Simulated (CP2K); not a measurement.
**AlSi2NH8O (SMILES [NH2][AlH][O][SiH2][SiH3]) at GFN2-xTB**

Aim: the energy difference between two shapes of AlSi2NH8O at GFN2-xTB, from 2 runs. Input form: an ASE script.

The results are computed with CP2K 2026.2.

3 further runs of the same task are left out: 2 that didn't finish, 1 set aside as unsound or not needed.

**1. Starting point**

The species is AlSi2NH8O (13 atoms), meant as a singlet with charge 0. SMILES: `[NH2][AlH][O][SiH2][SiH3]`. Geometry: a rough force-field guess. This is one conformer, not always the lowest.

Bond lengths: N1–Al2 1.854 Å, Al2–O3 1.824 Å, O3–Si4 1.688 Å, Si4–Si5 2.257 Å, N1–H6 1.083 Å, N1–H7 1.033 Å, Al2–H8 1.568 Å, Si4–H9 1.499 Å, Si4–H10 1.396 Å, Si5–H11 1.501 Å, Si5–H12 1.502 Å, Si5–H13 1.483 Å. Some angles: N1–Al2–O3 119.7°, Al2–O3–Si4 110.9°, O3–Si4–Si5 109.9°, N1–Al2–H8 121.2°, O3–Al2–H8 119.1°, Al2–N1–H6 109.8°, Al2–N1–H7 110.6°, O3–Si4–H9 108.2°, O3–Si4–H10 112.5°, Si5–Si4–H9 107.0°.

**2. Energy and gradient at GFN2-xTB**

File calc.py:

```python
import numpy as np
from ase import Atoms
from ase.calculators.cp2k import CP2K

atoms = Atoms(['N', 'Al', 'O', 'Si', 'Si', 'H', 'H', 'H', 'H', 'H', 'H', 'H', 'H'],
              positions=[(-1.264800, -0.003200, 2.142000),
                         (-0.118900, -1.277200, 1.435000),
                         (1.369100, -0.748600, 0.522700),
                         (1.039900, -0.591900, -1.125900),
                         (-0.004600, 1.369900, -1.518100),
                         (-0.883700, 0.989200, 1.933200),
                         (-1.297500, -0.075300, 3.171500),
                         (-0.401600, -2.809700, 1.609900),
                         (0.088300, -1.681600, -1.519300),
                         (2.191600, -0.667200, -1.911100),
                         (-1.273800, 1.456700, -0.720900),
                         (0.915800, 2.461900, -1.051900),
                         (-0.339300, 1.542300, -2.952200)])
atoms.set_cell([15.5, 17.3, 18.1])
atoms.center()
template = """
&FORCE_EVAL
  METHOD QS
  &DFT
    &QS
      METHOD XTB
      EPS_DEFAULT 1.0E-10
      &XTB
        GFN_TYPE TBLITE
        &TBLITE
          METHOD GFN2
        &END TBLITE
        CHECK_ATOMIC_CHARGES F
      &END XTB
    &END QS
    &POISSON
      PERIODIC NONE
      POISSON_SOLVER ANALYTIC
    &END POISSON
    &SCF
      SCF_GUESS ATOMIC
      EPS_SCF 1.0E-06
      MAX_SCF 150
      ADDED_MOS 2
      &DIAGONALIZATION
        ALGORITHM STANDARD
      &END DIAGONALIZATION
      &MIXING
        METHOD DIRECT_P_MIXING
        ALPHA 0.4
      &END MIXING
      &SMEAR ON
        METHOD FERMI_DIRAC
        ELECTRONIC_TEMPERATURE [K] 300
      &END SMEAR
    &END SCF
    &PRINT
      &MOMENTS
        PERIODIC F
        REFERENCE COM
        MAX_MOMENT 1
      &END MOMENTS
      &MO ON
        ENERGIES T
        OCCUPATION_NUMBERS T
        NDIGITS 6
        &EACH
          QS_SCF 0
        &END EACH
        ADD_LAST NUMERIC
      &END MO
      &HIRSHFELD OFF
      &END HIRSHFELD
    &END PRINT
  &END DFT
  &SUBSYS
  &END SUBSYS
&END FORCE_EVAL
"""
calculator = CP2K(command="cp2k.psmp -s", label="calc", inp=template, basis_set=None, basis_set_file=None, potential_file=None, pseudo_potential=None, xc=None, cutoff=None, max_scf=None, charge=None, uks=False,
            force_eval_method=None, print_level="LOW", poisson_solver=None, stress_tensor=False)
atoms.calc = calculator
print("E / eV:", round(atoms.get_potential_energy(), 6))
forces = atoms.get_forces()
print(np.array2string(forces, precision=5, suppress_small=True))
print("largest force / (eV/A): %.4f" % np.linalg.norm(forces, axis=1).max())
```

Started as:

```
$ OMP_NUM_THREADS=1 python calc.py
```

Output:

```text
E / eV: -426.815023
[[ 1.75485  0.96394 -0.01593]
 [ 0.7536   0.647   -0.16011]
 [-2.00791 -0.63694 -0.69386]
 [-1.062   -0.43713  1.64371]
 [-0.29196  0.72767  0.34624]
 [-0.84811 -1.67239  0.42659]
 [-0.24182  0.14744 -0.64845]
 [ 0.23019  0.54844 -0.14298]
 [ 0.27594  0.01846  0.07934]
 [ 1.51122 -0.39667 -0.55795]
 [ 0.37728  0.15326 -0.35591]
 [-0.51729 -0.15698 -0.29132]
 [ 0.06601  0.09389  0.37062]]
largest force / (eV/A): 2.2178
```

calc.out, cut to the lines that bear on the results:

```text
CP2K| version string:                                       CP2K version 2026.2
[...]
 GLOBAL| Method name                                                        CP2K
[...]
 GLOBAL| Run type                                                   ENERGY_FORCE
[...]
 *** WARNING in qs_kind_types.F:2330 :: Information provided in the input ***
 *** file regarding BASIS for KIND <N> will be ignored!                   ***
 *** WARNING in qs_kind_types.F:2330 :: Information provided in the input ***
 *** file regarding BASIS for KIND <Al> will be ignored!                  ***
 *** WARNING in qs_kind_types.F:2330 :: Information provided in the input ***
 *** file regarding BASIS for KIND <O> will be ignored!                   ***
 *** WARNING in qs_kind_types.F:2330 :: Information provided in the input ***
 *** file regarding BASIS for KIND <Si> will be ignored!                  ***
 *** WARNING in qs_kind_types.F:2330 :: Information provided in the input ***
[... 81 lines left out ...]
  *** SCF run converged in    19 steps ***
[...]
 ENERGY| Total FORCE_EVAL ( QS ) energy [hartree]            -15.685164158185980
[...]
```

It took 1.1 s on 1 thread of Arm Neoverse V1, shared host.

**3. The distorted shape at the same level**

File run.py:

```python
import numpy as np
from ase import Atoms
from ase.calculators.cp2k import CP2K

atoms = Atoms(['N', 'Al', 'O', 'Si', 'Si', 'H', 'H', 'H', 'H', 'H', 'H', 'H', 'H'],
              positions=[(-1.269600, -0.016558, 2.153333),
                         (-0.132423, -1.270168, 1.458866),
                         (1.347920, -0.786693, 0.534406),
                         (1.045733, -0.604736, -1.108687),
                         (0.003431, 1.340729, -1.539691),
                         (-0.901660, 0.978781, 1.940935),
                         (-1.317495, -0.067662, 3.178982),
                         (-0.420801, -2.832450, 1.611370),
                         (0.099777, -1.694885, -1.505202),
                         (2.191427, -0.692392, -1.906883),
                         (-1.266944, 1.476986, -0.755678),
                         (0.953132, 2.441076, -1.055668),
                         (-0.325450, 1.518688, -2.975054)])
atoms.set_cell([15.5, 17.3, 18.2])
atoms.center()
template = """
&FORCE_EVAL
 METHOD QUICKSTEP
 &DFT
  &QS
   METHOD XTB
   EPS_DEFAULT 1.0E-10
   &XTB
    GFN_TYPE TBLITE
    &TBLITE
     METHOD GFN2
    &END TBLITE
    CHECK_ATOMIC_CHARGES F
   &END XTB
  &END QS
  &POISSON
   PERIODIC NONE
   POISSON_SOLVER ANALYTIC
  &END POISSON
  &SCF
   SCF_GUESS ATOMIC
   EPS_SCF 1.0E-06
   MAX_SCF 150
   ADDED_MOS 2
   &DIAGONALIZATION
    ALGORITHM STANDARD
   &END DIAGONALIZATION
   &MIXING
    METHOD DIRECT_P_MIXING
    ALPHA 0.4
   &END MIXING
   &SMEAR ON
    METHOD FERMI_DIRAC
    ELECTRONIC_TEMPERATURE [K] 300
   &END SMEAR
  &END SCF
  &PRINT
   &MOMENTS
    PERIODIC F
    REFERENCE COM
    MAX_MOMENT 1
   &END MOMENTS
   &MO ON
    ENERGIES T
    OCCUPATION_NUMBERS T
    NDIGITS 6
    &EACH
     QS_SCF 0
    &END EACH
    ADD_LAST NUMERIC
   &END MO
   &HIRSHFELD OFF
   &END HIRSHFELD
  &END PRINT
 &END DFT
 &SUBSYS
 &END SUBSYS
&END FORCE_EVAL
"""
cp2k = CP2K(command="cp2k.psmp -s", label="run", inp=template, basis_set=None, basis_set_file=None, potential_file=None, pseudo_potential=None, xc=None, cutoff=None, max_scf=None, charge=None, uks=False,
            force_eval_method=None, print_level="LOW", poisson_solver=None, stress_tensor=False)
atoms.calc = cp2k
e = atoms.get_potential_energy()
f = atoms.get_forces()
print(f"energy = {e:.6f} eV")
print("forces (eV/angstrom):")
for s, v in zip(atoms.get_chemical_symbols(), f):
    print(f"{s:2s} {v[0]:10.5f} {v[1]:10.5f} {v[2]:10.5f}")
```

Started as:

```
$ OMP_NUM_THREADS=1 python run.py
```

Output:

```text
energy = -426.841170 eV
forces (eV/angstrom):
N     1.55636    1.26135    0.01396
Al    0.83604    0.00610   -0.28705
O    -1.84865   -0.44565   -0.60335
Si   -1.03299   -0.64528    1.46444
Si   -0.11640    1.15267    0.44919
H    -0.82440   -1.62836    0.38247
H    -0.26160    0.07897   -0.50134
H     0.25519    0.79771   -0.12413
H     0.24240    0.00261    0.05302
H     1.46644   -0.38272   -0.48331
H     0.35762    0.10598   -0.32804
H    -0.72289   -0.37470   -0.42146
H     0.09288    0.07132    0.38560
```

run.out, cut to the lines that bear on the results:

```text
CP2K| version string:                                       CP2K version 2026.2
[...]
 GLOBAL| Method name                                                        CP2K
[...]
 GLOBAL| Run type                                                   ENERGY_FORCE
[...]
 *** WARNING in qs_kind_types.F:2330 :: Information provided in the input ***
 *** file regarding BASIS for KIND <N> will be ignored!                   ***
 *** WARNING in qs_kind_types.F:2330 :: Information provided in the input ***
 *** file regarding BASIS for KIND <Al> will be ignored!                  ***
 *** WARNING in qs_kind_types.F:2330 :: Information provided in the input ***
 *** file regarding BASIS for KIND <O> will be ignored!                   ***
 *** WARNING in qs_kind_types.F:2330 :: Information provided in the input ***
 *** file regarding BASIS for KIND <Si> will be ignored!                  ***
 *** WARNING in qs_kind_types.F:2330 :: Information provided in the input ***
[... 81 lines left out ...]
  *** SCF run converged in    19 steps ***
[...]
 ENERGY| Total FORCE_EVAL ( QS ) energy [hartree]            -15.686125060449495
[...]
```

Wall time 1 s (1 thread of Arm Neoverse V1, shared host).

**4. Summary of results**

At GFN2-xTB:

| quantity | value |
| --- | --- |
| first shape: total energy | -15.68516 Eh |
| first shape: dipole moment (from atomic charges alone) | 1.52 D |
| first shape: HOMO energy | -9.76 eV |
| first shape: LUMO energy | -6.53 eV |
| first shape: HOMO–LUMO gap | 3.23 eV |
| distorted shape: total energy | -15.68613 Eh |
| distorted shape: dipole moment (from atomic charges alone) | 1.64 D |
| distorted shape: HOMO energy | -9.78 eV |
| distorted shape: LUMO energy | -6.53 eV |
| distorted shape: HOMO–LUMO gap | 3.26 eV |
| energy change with the atoms displaced | -0.026 eV |

With the atoms displaced the energy falls by 0.03 eV (2.5 kJ/mol). The first shape isn't relaxed at this level, so the change isn't measured from a minimum. The dipole (first shape) comes from point charges on the atoms alone, without atomic dipoles, so it is partial. The dipole (distorted shape) comes from point charges on the atoms alone, without atomic dipoles, so it is partial.
